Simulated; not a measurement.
# Li4As3: what a guessed cell relaxes into

Aim: relax a trial structure of Li4As3 and see where it ends.

Program: an electronic-structure code. Level of theory: DFT PBE, scalar-relativistic, plane waves, PAW. These are calculated values, not measurements.

## Step 1: The starting structure

It takes space group P4/mmm (No. 123, tetragonal). Conventional cell: a = 5.033 Å, b = 5.033 Å, c = 5.520 Å, α = 90.00°, β = 90.00°, γ = 90.00°. Li (site symmetry m2m) is surrounded by 2 As at 2.12 Å and 2 Li at 2.43 Å. As (site symmetry 4mm) has 2 As at 1.72 to 2.09 Å and 4 Li at 2.12 Å as nearest neighbours. As (site symmetry 4/mmm) is surrounded by 2 As at 1.72 Å.

As a file:

```xyz
7
Lattice="5.0329 0.0000 0.0000 0.0000 5.0329 0.0000 0.0000 0.0000 5.5200" Properties=species:S:1:pos:R:3 pbc="T T T"
Li    3.8197    3.8197    0.0000
Li    1.2133    1.2133    0.0000
Li    1.2133    3.8197    0.0000
Li    3.8197    1.2133    0.0000
As    2.5165    2.5165    1.0443
As    2.5165    2.5165    4.4757
As    2.5165    2.5165    2.7600
```

Recipe of the guess: random cell by space group and Wyckoff sites (P4/mmm, No. 123). Lengths come from tabulated atomic sizes and are only a guess.

## Step 2: A first look at the guess

Input file input.yaml:

```yaml
crystal:
  lattice:
    - [5.03294063, 0.0, 0.0]
    - [0.0, 5.03294063, 0.0]
    - [0.0, 0.0, 5.5199805]
  atoms:
    - { symbol: Li, position: [0.75893615, 0.75893615, 0.0] }
    - { symbol: Li, position: [0.24106385, 0.24106385, 0.0] }
    - { symbol: Li, position: [0.24106385, 0.75893615, 0.0] }
    - { symbol: Li, position: [0.75893615, 0.24106385, 0.0] }
    - { symbol: As, position: [0.5, 0.5, 0.18917689] }
    - { symbol: As, position: [0.5, 0.5, 0.81082311] }
    - { symbol: As, position: [0.5, 0.5, 0.5] }
basis:
  ecutwfc: 420
kpoints:
  mp_grid: { grid: [4, 4, 4] }
hamiltonian:
  xc: pbe
scf:
  occupations: { method: gaussian, width: 0.1 }
  lower_state_search: "off"
output:
  forces: true
  stress: true
  eigenvalues: true
```

Started as:

```sh
$ dft run input.yaml --threads 1 --pin off --max-ram 2048MiB --backend cpu --events-out ev --progress --plain --runs-dir out
```

The program printed (excerpt; [...] marks lines left out):

```text
Warning: RAYON_NUM_THREADS=1 ignored (pool sized by the plan → 1); use --threads N
[...]
Pseudopotentials: kind: paw
Pseudopotential: Li, paw, valence charge 3, recommended cutoff 420 eV (normal), Li.paw
Pseudopotential: As, paw, valence charge 15, recommended cutoff 420 eV (normal), As.paw
Functional definition: PBE
[...]
Crystal: 7 atoms, lattice volume = 139.824 Å³
Basis set: ecut = 420 eV, 2711 PW (Γ), exchange–correlation on 72×72×80 points (8 copies of the dense FFT grid, shifted against one another)
Bands: 36, of which v1, the nominal top of the filled ones, is band 29 counted from 1 (28 counted from 0)
Symmetry: 16 space group operations
Space group: P4/mmm (ITA 123), of the structure as read, at distance tolerance 5.2e-5 Å
[...]
Free energy (F): -15368.566433 eV
[...]
E sigma→0 (E₀):  -15368.555333 eV
Entropy (-TS):   -0.022201 eV (-3.172 meV/atom)
Fermi energy:    5.408496 eV
[...]
--- Forces (eV/Å), atoms counted from 1 ---
  atom   1  Li     2.06149201     2.06149201     0.00000000
  atom   2  Li    -2.06149201    -2.06149201     0.00000000
  atom   3  Li    -2.06149201     2.06149201     0.00000000
  atom   4  Li     2.06149201    -2.06149201     0.00000000
  atom   5  As     0.00000000     0.00000000   -16.15013291
  atom   6  As     0.00000000     0.00000000    16.15013291
  atom   7  As     0.00000000    -0.00000000     0.00000000
[...]
--- Stress (GPa, compression-positive) ---
       17.425631       0.000000       0.000000
        0.000000      17.425631       0.000000
        0.000000       0.000000     140.882969
  P = ⅓ Tr σ = 58.5781 GPa (585.781 kbar)
--- Band table (eV; the first three rows and the last of 18) ---
[...]
```

Run time: 12 s. Hardware: 1 thread of Arm Neoverse N1, shared host; peak memory 0.39 GiB.

The probe gives pressure 58.6 GPa, largest force 16.15 eV/Å, gap on this mesh none (metal). A guess like this is first relaxed loosely on the coarse mesh.

(Continued in part 2 of 3.)
